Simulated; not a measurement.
**CuRh2 (element-swapped structure): how the settings move a relaxation**

Aim: see which settings change the result for CuRh2 (element-swapped structure), by how much, and at what cost.

Method: reference: DFT PBE, plane waves, PAW, scalar-relativistic, no spin polarisation.

### 1 The structure to begin with

It takes space group Fd-3m (No. 227, cubic). The conventional cell has a = 6.772 Å, b = 6.772 Å, c = 6.772 Å, α = 90.00°, β = 90.00°, γ = 90.00°. Around Rh (site symmetry -3m) lie 6 Rh at 2.39 Å. Around Cu (site symmetry -43m) lie 12 Rh at 2.81 Å and 4 Cu at 2.93 Å.

Coordinates:

```cif
data_structure
_symmetry_space_group_name_H-M 'P 1'
_symmetry_Int_Tables_number 1
_cell_length_a 4.7888
_cell_length_b 4.7888
_cell_length_c 4.7888
_cell_angle_alpha 60.000
_cell_angle_beta 60.000
_cell_angle_gamma 60.000
_cell_volume 77.65
loop_
_atom_site_label
_atom_site_type_symbol
_atom_site_fract_x
_atom_site_fract_y
_atom_site_fract_z
_atom_site_occupancy
Rh1 Rh 0.62500 0.62500 0.62500 1
Rh2 Rh 0.12500 0.62500 0.62500 1
Rh3 Rh 0.62500 0.62500 0.12500 1
Rh4 Rh 0.62500 0.12500 0.62500 1
Cu1 Cu 0.00000 0.00000 0.00000 1
Cu2 Cu 0.25000 0.25000 0.25000 1
```

### 2 The reference run

Input file input.yaml:

```yaml
crystal:
  lattice:
    - [0.0, 3.386182, 3.386182]
    - [3.386182, 0.0, 3.386182]
    - [3.386182, 3.386182, 0.0]
  atoms:
    - { symbol: Rh, position: [0.625, 0.625, 0.625] }
    - { symbol: Rh, position: [0.125, 0.625, 0.625] }
    - { symbol: Rh, position: [0.625, 0.625, 0.125] }
    - { symbol: Rh, position: [0.625, 0.125, 0.625] }
    - { symbol: Cu, position: [0.0, 0.0, 0.0] }
    - { symbol: Cu, position: [0.25, 0.25, 0.25] }
  symmetry: { tolerance: 0.0003 }
kpoints:
  mp_grid: { grid: [5, 5, 5], shift: [0, 0, 0] }
magnetization:
  spin_polarized: false
scf:
  occupations: { method: gaussian, width: 0.0735 }
hamiltonian:
  pseudopotentials: { kind: paw }
  xc: pbe
basis:
  ecutwfc: 420
output:
  forces: true
  stress: true
  eigenvalues: true
relax:
  max_steps: 40
  cell: {}
```

Launch:

```bash
$ dft run input.yaml --threads 1 --pin off --max-ram 2560MiB --backend cpu --events-out ev --progress --plain --runs-dir out
```

Log (excerpt; [...] marks lines left out):

```text
Warning: RAYON_NUM_THREADS=1 ignored (pool sized by the plan → 1); use --threads N
[...]
Pseudopotentials: kind: paw
Pseudopotential: Rh, paw, valence charge 17, recommended cutoff 420 eV (normal), Rh.paw
Pseudopotential: Cu, paw, valence charge 19, recommended cutoff 420 eV (normal), Cu.paw
Functional definition: PBE
[...]
Crystal: 6 atoms, lattice volume = 77.653 Å³
Basis set: ecut = 420 eV, 1471 PW (Γ), exchange–correlation on 72×72×72 points (8 copies of the dense FFT grid, shifted against one another)
Bands: 64, of which v1, the nominal top of the filled ones, is band 53 counted from 1 (52 counted from 0)
Symmetry: 48 space group operations
Space group: Fd-3m (ITA 227), of the structure as read, at distance tolerance 1.3e-3 Å
[...]
  cell:  # Å, volume = 90.8366 Å³
    - [-1.5429418829751537e-33, 3.5678801565425675, 3.5678801565425675]
    - [3.5678801565425675, -4.124071346485286e-34, 3.5678801565425675]
    - [3.5678801565425675, 3.5678801565425675, -1.6878419858966646e-34]
  atoms:
    - { symbol: Rh, position: [0.6249999999999999, 0.6249999999999999, 0.6249999999999999] }
    - { symbol: Rh, position: [0.12499999999999989, 0.6249999999999999, 0.6249999999999999] }
    - { symbol: Rh, position: [0.6249999999999999, 0.6249999999999999, 0.12499999999999989] }
    - { symbol: Rh, position: [0.6249999999999999, 0.12499999999999989, 0.6249999999999999] }
    - { symbol: Cu, position: [-2.206216980341856e-33, 2.789428366126853e-33, 7.984139561640887e-35] }
    - { symbol: Cu, position: [0.24999999999999997, 0.24999999999999997, 0.24999999999999997] }
```

It took 23 s on 1 thread of Arm Neoverse V2, shared host; peak memory 0.39 GiB.

### 3 Changing settings: mp_grid.shift [0.5, 0.5, 0.5], spin_polarized true

Edit input.yaml of step 2 so:

```diff
@@ -14,5 +14,5 @@
 kpoints:
-  mp_grid: { grid: [5, 5, 5], shift: [0, 0, 0] }
+  mp_grid: { grid: [5, 5, 5], shift: [0.5, 0.5, 0.5] }
 magnetization:
-  spin_polarized: false
+  spin_polarized: true
 scf:
@@ -28,2 +28,6 @@
   eigenvalues: true
+  write_density: true
+  write_potential: true
+  elf: true
+  volumetric_format: npy
 relax:
```

Launch:

```bash
$ dft run input.yaml --threads 1 --pin off --max-ram 2560MiB --backend cpu --events-out ev --progress --plain --runs-dir out
```

Log:

```text
Warning: crystal.symmetry: narrowed to the stabiliser of the k-point mesh — unitary ops 48 → 12; excluded 36 operations that carry a point of the 5×5×5 mesh (shift [0.5, 0.5, 0.5]) off the mesh (the run samples exactly the mesh kpoints.mp_grid names, as under crystal.symmetry.detect: false, and its converged state has the mesh's symmetry, not the crystal's; ε∞, the Born charges and the force constants of a linear response (`dielectric:` by the response, `phonons.method: dfpt`) are averaged over those of the crystal's operations that the state keeps within a tolerance, where `mesh_tensors`, `unaveraged_element` or `gamma_mean_max_change_ev_ang2` stands beside them; a row that `dielectric.field_direction` solves alone is averaged likewise, with nothing beside; a Γ-centred mesh of equal divisions is mapped onto itself by every operation and keeps the whole group, as does a half-shifted one under kpoints.further_shifts: images)
Warning: RAYON_NUM_THREADS=1 ignored (pool sized by the plan → 1); use --threads N
band count auto-derived: 66 (N_el = 106.0; filled up to band 53; 64 by the electrons, moments and atoms)
Engine: dft, aarch64-unknown-linux-gnu
[... 4 set-up lines as earlier in the session ...]
  parameter kappa = 0.804
  parameter beta = 0.06672455060314922
  exchange = pbe_x(kappa = kappa, mu = beta*pi^2/3)
  correlation = pbe_c(beta = beta)
Crystal: 6 atoms, lattice volume = 77.653 Å³
Basis set: ecut = 420 eV, 1471 PW (Γ), exchange–correlation on 72×72×72 points (8 copies of the dense FFT grid, shifted against one another)
Bands: 66, of which v1, the nominal top of the filled ones, is band 53 counted from 1 (52 counted from 0)
Symmetry: 12 space group operations
k-points: 19 of 125
Non-local potential: Rh, projectors of the file, l = 0: 3, l = 1: 2, l = 2: 2, l = 3: 1
Non-local potential: Cu, projectors of the file, l = 0: 3, l = 1: 2, l = 2: 3, l = 3: 1
PAW form: soft (Blöchl's): semilocal exchange-correlation on the pseudo side does not see the compensation charge
PAW one-centre angular grid: Rh, 590 points (default); XC on 64 Gauss nodes
PAW one-centre angular grid: Cu, 590 points (default); XC on 64 Gauss nodes
Initial density: superposition of atomic densities (chi_scale 0.1, normalization cell, long waves kept (reshape's long-wave potential 0.00 eV rms))
Initial wavefunctions: pseudopotential atomic-orbital guess
Functional: x = pbe(κ = 0.804, μ = 0.2195149727645171), c = pbe(β = 0.06672455060314922)
SCF iter   1: F=—  HF=-38860.180655 eV  |F-HF|=—  |Δ(HF+E_count)|=         —  Δρ=5.97e-2 (↑5.97e-2 ↓5.97e-2)  dr2=1.29e1  dr2_m=0.00e0  M=0.000 μB ∫|m|=0.000 μB  β_m=0.30  ethr=3.10e-3  ⟨swp⟩=5.6  Hψ=4201  notcnv=0  defer=25
preconditioner: auto → Kerker (q_TF=auto, 2.874 Å⁻¹)  [metal: Δε(μ)=0.019 eV  Ē_g=9.024 eV  σ=0.073 eV  W_gap=0.14  n_scr=26 (ndim 8)  ℏωp=32.1 eV  f_vac=0.000  D(μ)=9.23/eV (n_scr^D=136)]
spin=Collinear: Kerker preconditioning applied to the charge; magnetization (m = ρ↑ − ρ↓) channel mixes plain (no charge-response kernel on spin).
SCF iter   2: F=—  HF=-38858.343799 eV  |F-HF|=—  |Δ(HF+E_count)|=    1.84e0  Δρ=3.60e-2 (↑3.60e-2 ↓3.60e-2)  dr2=3.76e0  dr2_m=0.00e0  M=0.000 μB ∫|m|=0.000 μB  β_m=0.45  ethr=3.10e-3  ⟨swp⟩=2.6  Hψ=2038  notcnv=0  defer=118
SCF iter   3: F=—  HF=-38853.214885 eV  |F-HF|=—  |Δ(HF+E_count)|=    5.13e0  Δρ=9.57e-2 (↑8.52e-2 ↓9.57e-2)  dr2=5.51e-1  dr2_m=5.58e0  M=7.020 μB ∫|m|=7.020 μB  ethr=3.10e-3  ⟨swp⟩=2.0  Hψ=1795  notcnv=0  defer=116
Mixer restart at iter 3: flushing history
SCF iter   4: F=—  HF=-38857.097388 eV  |F-HF|=—  |Δ(HF+E_count)|=         —  Δρ=4.59e-2 (↑4.48e-2 ↓4.59e-2)  dr2=8.99e-1  dr2_m=1.21e0  M=3.326 μB ∫|m|=3.455 μB  β_m=0.45  ethr=5.19e-4  ⟨swp⟩=3.4  Hψ=4489  notcnv=0  defer=223
SCF iter   5: F=—  HF=-38857.429035 eV  |F-HF|=—  |Δ(HF+E_count)|=   3.32e-1  Δρ=4.47e-2 (↑4.06e-2 ↓4.47e-2)  dr2=2.14e0  dr2_m=6.19e-1  M=2.852 μB ∫|m|=2.970 μB  β_m=0.48  ethr=5.19e-4  ⟨swp⟩=2.3  Hψ=4975  notcnv=0  defer=192
SCF iter   6: F=—  HF=-38857.546542 eV  |F-HF|=—  |Δ(HF+E_count)|=   1.18e-1  Δρ=3.46e-2 (↑2.72e-2 ↓3.46e-2)  dr2=8.96e-1  dr2_m=3.87e-1  M=2.448 μB ∫|m|=2.600 μB  β_m=0.25  ethr=5.19e-4  ⟨swp⟩=2.1  Hψ=5083  notcnv=0  defer=232
SCF iter   7: F=—  HF=-38857.495825 eV  |F-HF|=—  |Δ(HF+E_count)|=   5.07e-2  Δρ=1.50e-2 (↑1.36e-2 ↓1.50e-2)  dr2=3.22e-2  dr2_m=1.27e-1  M=1.977 μB ∫|m|=2.131 μB  β_m=0.48  ethr=5.19e-4  ⟨swp⟩=2.0  Hψ=3825  notcnv=0  defer=232
SCF iter   8: F=—  HF=-38857.556005 eV  |F-HF|=—  |Δ(HF+E_count)|=   6.02e-2  Δρ=7.50e-3 (↑4.63e-3 ↓7.50e-3)  dr2=3.06e-2  dr2_m=1.02e-2  M=1.445 μB ∫|m|=1.589 μB  β_m=0.67  ethr=3.04e-5  ⟨swp⟩=2.0  Hψ=3599  notcnv=0  defer=232
SCF iter   9: F=—  HF=-38857.563426 eV  |F-HF|=—  |Δ(HF+E_count)|=   7.42e-3  Δρ=4.07e-3 (↑2.75e-3 ↓4.07e-3)  dr2=2.42e-2  dr2_m=2.13e-3  M=1.367 μB ∫|m|=1.471 μB  β_m=0.70  ethr=2.89e-5  ⟨swp⟩=2.2  Hψ=3915  notcnv=0  defer=232
SCF iter  10: F=—  HF=-38857.561929 eV  |F-HF|=—  |Δ(HF+E_count)|=   1.50e-3  Δρ=8.47e-4 (↑7.90e-4 ↓8.47e-4)  dr2=7.80e-4  dr2_m=2.52e-4  M=1.302 μB ∫|m|=1.389 μB  β_m=0.77  ethr=2.28e-5  ⟨swp⟩=1.4  Hψ=2359  notcnv=0  defer=232
SCF iter  11: F=—  HF=-38857.562237 eV  |F-HF|=—  |Δ(HF+E_count)|=   3.08e-4  Δρ=6.57e-4 (↑6.57e-4 ↓5.24e-4)  dr2=5.95e-4  dr2_m=8.27e-5  M=1.267 μB ∫|m|=1.347 μB  β_m=0.88  ethr=7.36e-7  ⟨swp⟩=2.1  Hψ=3344  notcnv=0  defer=232
SCF iter  12: F=—  HF=-38857.562355 eV  |F-HF|=—  |Δ(HF+E_count)|=   1.18e-4  Δρ=5.73e-4 (↑5.73e-4 ↓4.93e-4)  dr2=4.90e-4  dr2_m=3.04e-5  M=1.256 μB ∫|m|=1.332 μB  β_m=0.87  ethr=5.61e-7  ⟨swp⟩=1.5  Hψ=2577  notcnv=0  defer=232
SCF iter  13: F=—  HF=-38857.562317 eV  |F-HF|=—  |Δ(HF+E_count)|=   3.82e-5  Δρ=1.32e-4 (↑1.29e-4 ↓1.32e-4)  dr2=1.37e-5  dr2_m=5.60e-6  M=1.239 μB ∫|m|=1.313 μB  β_m=0.90  ethr=4.62e-7  ⟨swp⟩=2.0  Hψ=2970  notcnv=0  defer=232
SCF iter  14: F=—  HF=-38857.562312 eV  |F-HF|=—  |Δ(HF+E_count)|=   5.10e-6  Δρ=7.05e-5 (↑6.43e-5 ↓7.05e-5)  dr2=4.05e-6  dr2_m=1.89e-6  M=1.234 μB ∫|m|=1.307 μB  β_m=0.95  ethr=1.29e-8  ⟨swp⟩=2.2  Hψ=3636  notcnv=0  defer=232
SCF iter  15: F=—  HF=-38857.562313 eV  |F-HF|=—  |Δ(HF+E_count)|=   1.45e-6  Δρ=2.08e-5 (↑1.82e-5 ↓2.08e-5)  dr2=1.93e-7  dr2_m=2.22e-7  M=1.229 μB ∫|m|=1.301 μB  β_m=0.98  ethr=3.82e-9  ⟨swp⟩=2.2  Hψ=3634  notcnv=0  defer=232
SCF iter  16: F=—  HF=-38857.562313 eV  |F-HF|=—  |Δ(HF+E_count)|=   2.07e-7  Δρ=4.94e-6 (↑4.84e-6 ↓4.94e-6)  dr2=3.65e-8  dr2_m=6.77e-9  M=1.226 μB ∫|m|=1.298 μB  β_m=0.94  ethr=9.43e-11  ⟨swp⟩=3.0  Hψ=6145  notcnv=0
SCF iter  17: F=—  HF=-38857.562313 eV  |F-HF|=—  |Δ(HF+E_count)|=   3.01e-9  Δρ=3.59e-6 (↑2.23e-6 ↓3.59e-6)  dr2=1.97e-8  dr2_m=1.06e-9  M=1.226 μB ∫|m|=1.298 μB  β_m=0.97  ethr=3.45e-11  ⟨swp⟩=2.0  Hψ=4677  notcnv=0
SCF iter  18: F=-38857.562313 eV  HF=-38857.562313 eV  |F-HF|=1.25e-9  |Δ(HF+E_count)|=   1.70e-9  Δρ=1.05e-6 (↑3.69e-7 ↓1.05e-6)  dr2=1.42e-9  dr2_m=1.24e-10  M=1.226 μB ∫|m|=1.298 μB  ethr=1.86e-11  ⟨swp⟩=2.0  Hψ=4673  notcnv=0
SCF 1 converged in 18 iterations: F = -38857.562313 eV  dr2 = 1.42e-9
the input gives no starting moments: this run first made a single point of its starting geometry. This run's own SCFs start from that state's density, with starting moments (0.24, 0.27, 0.27, 0.27, 0.05, 0.05 Bohr magnetons, atom by atom).
Initial density: read from a saved state, or passed on in memory by an earlier SCF of this step, an earlier step, the calling program or the single point that the run made first
Stability of the state it starts from, as read at its close in the collinear treatment: not read negative (Ritz values of 1 − χ₀K, real part plus size of imaginary part, from 0.28 to 0.38, by its mixing steps under the symmetry group of the SCF that read it); nothing settles its magnetic order
Starting moments: Σ|m| = 1.15 μB on 6 of 6 sites; this step starts from the density that it was given
iter 1 solved again at ethr=2.19e-7 eV; its pass at ethr=3.10e-3 eV (dr2=2.32e-4 eV) is discarded
SCF iter   1: F=—  HF=-38857.562311 eV  |F-HF|=—  |Δ(HF+E_count)|=         —  Δρ=1.71e-6 (↑9.32e-7 ↓1.71e-6)  dr2=2.97e-9  dr2_m=2.83e-10  M=1.226 μB ∫|m|=1.298 μB  β_m=0.30  ethr=2.19e-7  ⟨swp⟩=3.0  Hψ=14846  notcnv=0
eigensolver tolerance schedule: the retry pair's looser diagonalisation over-reported the residual by 78231.19 of it (diagonalisation noise at an unbounded share of the residual, at the tolerance the schedule requests for it); recorded, not acted on — ethr = c·dr2/N_el stays at c = 1.0e-1
preconditioner: auto → Kerker (q_TF=auto, 2.874 Å⁻¹)  [metal: Δε(μ)=0.038 eV  Ē_g=9.091 eV  σ=0.073 eV  W_gap=0.29  n_scr=26 (ndim 8)  ℏωp=32.1 eV  f_vac=0.000  D(μ)=8.33/eV (n_scr^D=112)]
spin=Collinear: Kerker preconditioning applied to the charge; magnetization (m = ρ↑ − ρ↓) channel mixes plain (no charge-response kernel on spin).
SCF iter   2: F=—  HF=-38857.562313 eV  |F-HF|=—  |Δ(HF+E_count)|=   2.86e-6  Δρ=1.07e-6 (↑6.55e-7 ↓1.07e-6)  dr2=1.64e-9  dr2_m=9.86e-11  M=1.226 μB ∫|m|=1.298 μB  β_m=0.26  ethr=2.80e-12  ⟨swp⟩=10.7  Hψ=16697  notcnv=0
SCF iter   3: F=-38857.562313 eV  HF=-38857.562313 eV  |F-HF|=2.40e-10  |Δ(HF+E_count)|=  1.16e-10  Δρ=6.62e-7 (↑3.65e-7 ↓6.62e-7)  dr2=3.54e-10  dr2_m=7.01e-11  M=1.226 μB ∫|m|=1.298 μB  ethr=1.55e-12  ⟨swp⟩=4.0  Hψ=10276  notcnv=0
SCF 2 converged in 3 iterations: F = -38857.562313 eV  dr2 = 3.54e-10
relax step   1: F+E_penalty+E_count = -38857.56231341 eV  Δ(F+E_penalty+E_count) = +0.000e0 eV  max|allowed force component| = 2.322e-2 eV/Å  Δτ_max = 0.0000 Å  P = +39.920 GPa  Ω = 77.653 Å³  (3 SCF iters, dr2 threshold 1.00e-7 eV, accepted)
[... from here on, the SCF cycles and remarks between the steps are left out ...]
relax step   2: F+E_penalty+E_count = -38858.96194068 eV  Δ(F+E_penalty+E_count) = -1.400e0 eV  max|allowed force component| = 1.064e-2 eV/Å  Δτ_max = 0.0031 Å  P = +2.916 GPa  Ω = 89.494 Å³  energy of the carried Pulay correction = -1.121e-2 eV  (13 SCF iters, dr2 threshold 6.00e-7 eV, accepted)
relax step   3: F+E_penalty+E_count = -38858.97341055 eV  Δ(F+E_penalty+E_count) = -1.147e-2 eV  max|allowed force component| = 8.030e-3 eV/Å  Δτ_max = 0.0042 Å  P = +0.713 GPa  Ω = 90.582 Å³  energy of the carried Pulay correction = -1.216e-2 eV  (9 SCF iters, dr2 threshold 6.00e-7 eV, accepted)
relax step   4: F+E_penalty+E_count = -38858.97406096 eV  Δ(F+E_penalty+E_count) = -6.504e-4 eV  max|allowed force component| = 5.654e-3 eV/Å  Δτ_max = 0.0046 Å  P = +0.007 GPa  Ω = 90.948 Å³  energy of the carried Pulay correction = -1.248e-2 eV  (8 SCF iters, dr2 threshold 6.00e-7 eV, accepted)
relax step   5: F+E_penalty+E_count = -38858.97411854 eV  Δ(F+E_penalty+E_count) = -5.758e-5 eV  max|allowed force component| = 3.502e-3 eV/Å  Δτ_max = 0.0039 Å  P = -0.031 GPa  Ω = 90.969 Å³  energy of the carried Pulay correction = -1.250e-2 eV  (8 SCF iters, dr2 threshold 1.14e-8 eV, accepted)
relax step   6: F+E_penalty+E_count = -38858.97417580 eV  Δ(F+E_penalty+E_count) = -5.726e-5 eV  max|allowed force component| = 9.734e-5 eV/Å  Δτ_max = 0.0063 Å  P = -0.006 GPa  Ω = 90.959 Å³  energy of the carried Pulay correction = -1.249e-2 eV  (8 SCF iters, dr2 threshold 6.35e-9 eV, accepted)
relax step   7: F+E_penalty+E_count = -38858.98769764 eV  Δ(F+E_penalty+E_count) = -1.352e-2 eV  max|allowed force component| = 2.080e-4 eV/Å  Δτ_max = 0.0000 Å  P = +0.124 GPa  Ω = 90.959 Å³  stress off target by 1.33e-1 GPa  SCF on the basis re-selected at this cell (its energy is not comparable with the rows above)  (10 SCF iters)
relax step   8: F+E_penalty+E_count = -38858.98767832 eV  Δ(F+E_penalty+E_count) = +1.932e-5 eV  max|allowed force component| = 9.526e-5 eV/Å  Δτ_max = 0.0002 Å  P = +0.009 GPa  Ω = 91.020 Å³  energy of the carried Pulay correction = -4.525e-5 eV  (7 SCF iters, dr2 threshold 4.39e-8 eV, accepted)
relax step   9: F+E_penalty+E_count = -38858.98773507 eV  Δ(F+E_penalty+E_count) = -5.675e-5 eV  max|allowed force component| = 9.387e-5 eV/Å  Δτ_max = 0.0000 Å  P = +0.008 GPa  Ω = 91.020 Å³  stress off target by 9.86e-3 GPa  SCF on the basis re-selected at this cell (its energy is not comparable with the rows above)  (7 SCF iters)
basis re-selected at this cell: Δ(F+E_penalty+E_count) = -5.675e-5 eV, ΔP = -0.001 GPa vs the last step (what re-selecting the basis moved, of the pressure what is left beyond the Pulay correction that the steps carried, after the strain that the cell walked since its last selection, with what the two solves' SCF thresholds leave and, on support functions, any second-order correction that the steps lacked; it is no measure of the basis error at this ecutwfc). This SCF's stress stands 9.86e-3 GPa from its target on what of the cell is left free (relax.cell.stress_tol is 5.00e-2 GPa) and its largest allowed force component is 9.39e-5 eV/Å (relax.f_tol is 1.00e-2 eV/Å): within both
SCF converged after 7 iterations
Magnetization: 1.6910 μB (53.8455 up, 52.1545 down)
Absolute magnetization: 1.8169 μB (∫|ρ↑−ρ↓|, with the PAW one-centre terms)
Spin contamination: 0.0220 ħ² per cell (⟨S²⟩ above its minimum at these occupations)
Per-site moments (μB) at R_I (Å): [(0.330733471684452, 1.0419715059255406), (0.40028102956115363, 1.0408020288696094), (0.400281029561153, 1.0408020288696094), (0.400281029561153, 1.0408020288696094), (0.05284612415333283, 1.2137122640408438), (0.05284612415333287, 1.2137122640408435)]
Free energy (F): -38858.987735 eV
Harris-Foulkes:  -38858.987735 eV  (|F-HF|=7.28e-12)
Internal energy: -38858.964523 eV  (E = F + TS)
E sigma→0 (E₀):  -38858.976129 eV
Entropy (-TS):   -0.023212 eV (-3.869 meV/atom)
Fermi energy:    16.991459 eV
--- Per-component energies (eV) ---
  E_band       = -1351.361030
  E_kinetic    = 2890.847216
  E_local      = -16035.489212  (includes V_loc(G=0)·N_el)
  E_nonlocal   = 2218.602719
  E_hartree    = 6463.051447
  E_xc         = -1060.640886
  E_vxc        = -1337.078593  (∫ρ·V_xc dr)
  E_paw        = -17688.228827  (= ΣΔE_a)
  E_vpaw       = -2014.350664  (= ΣTr[D̂ρ^β])
  E_aug_tail   = 0.004189  (compensation charges beyond the density's cutoff)
  E_ewald      = -15647.111168
  E_smearing   = -0.023212  (= −TS)
  E_closure    = -0.000000  (closes the sum)
  Σ components = -38858.987735   (vs F -38858.987735, Δ=0.00e0)
--- Forces (eV/Å), atoms counted from 1 ---
  atom   1  Rh     0.00000000     0.00000000     0.00000000
  atom   2  Rh     0.00000000    -0.00000000     0.00000000
  atom   3  Rh     0.00000000     0.00000000     0.00000000
  atom   4  Rh     0.00000000    -0.00000000     0.00000000
  atom   5  Cu    -0.00009387    -0.00009387    -0.00009387
  atom   6  Cu     0.00009387     0.00009387     0.00009387
  max |Σ_I F_I| component: 1.17e-18 eV/Å
--- Stress (GPa, compression-positive) ---
        0.008347      -0.001511      -0.001511
       -0.001511       0.008347      -0.001511
       -0.001511      -0.001511       0.008347
  P = ⅓ Tr σ = 0.0083 GPa (0.083 kbar)
--- Band table (eV; the first three rows and the last of 38) ---
  k-point 0 ↑: bands = ["-94.7223", "-94.7219", "-61.5797", "-61.4221", "-61.4221", "-61.3997", "-52.1089", "-52.1068", "-52.1038", "-52.1038", "-52.1007", "-52.1007", "-30.4265", "-29.6966", "-29.6966", "-29.6860", "-29.3743", "-29.3743", "-29.1126", "-29.0897", "-29.0897", "-28.9960", "-28.9899", "-28.9899", "9.5153", "10.4649", "11.7155", "11.7824", "11.7824", "12.8999", "12.8999", "12.9720", "13.0694", "13.0694", "14.7607", "14.7607", "15.0214", "15.0427", "15.0427", "15.0673", "15.0673", "15.0823", "15.2104", "15.2104", "16.4521", "16.4521", "16.4765", "16.5650", "16.7387", "16.7387", "16.8306", "16.8306", "18.5349", "18.5349", "18.9175", "18.9280", "19.5314", "20.2222", "20.2222", "22.2693", "23.2096", "23.2096", "23.6928", "24.5582", "24.7438", "24.7438"]
[... 3 lines left out ...]
--- Relaxed structure (7 steps of the walk, 7 accepted, 2 SCFs on fresh bases) ---
  F+E_penalty+E_count = -38858.98773507 eV   max|allowed force component| = 9.387e-5 eV/Å   (the final SCF, on the basis selected at the relaxed cell)
  cell:  # Å, volume = 91.0204 Å³
    - [0.004008306677664985, 3.572290355096661, 3.572290355096661]
    - [3.572290355096661, 0.0040083066776649585, 3.572290355096661]
    - [3.572290355096661, 3.572290355096661, 0.004008306677664972]
  atoms:
    - { symbol: Rh, position: [0.6249999999999999, 0.6249999999999999, 0.6249999999999997], spin: 0.24 }
    - { symbol: Rh, position: [0.12500000000000006, 0.6249999999999998, 0.6249999999999998], spin: 0.27 }
    - { symbol: Rh, position: [0.6249999999999999, 0.6249999999999999, 0.125], spin: 0.27 }
    - { symbol: Rh, position: [0.6249999999999998, 0.12500000000000006, 0.6249999999999998], spin: 0.27 }
    - { symbol: Cu, position: [-0.001867109622851033, -0.001867109622851033, -0.0018671096228510323], spin: 0.05 }
    - { symbol: Cu, position: [0.25186710962285097, 0.25186710962285097, 0.25186710962285097], spin: 0.05 }
```

Wall time 2.5 min (1 thread of Arm Neoverse V2, shared host); peak memory 0.51 GiB.

Changing the k-point mesh and spin polarisation moves the energy by -2.5 meV/atom, and the absolute moment goes from 0.00 to 1.82 μB and the final volume goes from 90.84 to 91.02 Å³.

### 4 Changed: mixing.algorithm broyden, mixing.beta 0.9

Edit input.yaml of step 2 so:

```diff
@@ -19,2 +19,3 @@
   occupations: { method: gaussian, width: 0.0735 }
+  mixing: { algorithm: broyden, beta: 0.9 }
 hamiltonian:
```

Launch:

```bash
$ dft run input.yaml --threads 1 --pin off --max-ram 2560MiB --backend cpu --events-out ev --progress --plain --runs-dir out
```

Log (excerpt; [...] marks lines left out):

```text
Warning: RAYON_NUM_THREADS=1 ignored (pool sized by the plan → 1); use --threads N
[...]
[... 4 set-up lines as earlier in the session ...]
[...]
Crystal: 6 atoms, lattice volume = 77.653 Å³
[...]
  atoms:
    - { symbol: Rh, position: [0.6249999999999999, 0.6249999999999999, 0.6249999999999997] }
    - { symbol: Rh, position: [0.12500000000000006, 0.6249999999999998, 0.6249999999999998] }
    - { symbol: Rh, position: [0.6249999999999999, 0.6249999999999999, 0.12499999999999989] }
    - { symbol: Rh, position: [0.6249999999999998, 0.12500000000000006, 0.6249999999999998] }
    - { symbol: Cu, position: [-1.5498861694289325e-33, 2.1808127552749253e-33, 4.888238655039591e-34] }
    - { symbol: Cu, position: [0.25, 0.25, 0.24999999999999994] }
```

It took 26 s on 1 thread of Arm Neoverse V2, shared host; peak memory 0.38 GiB.

With the changed mixing the energy agrees within 0.5 meV/atom.

(Continued in part 2 of 3.)
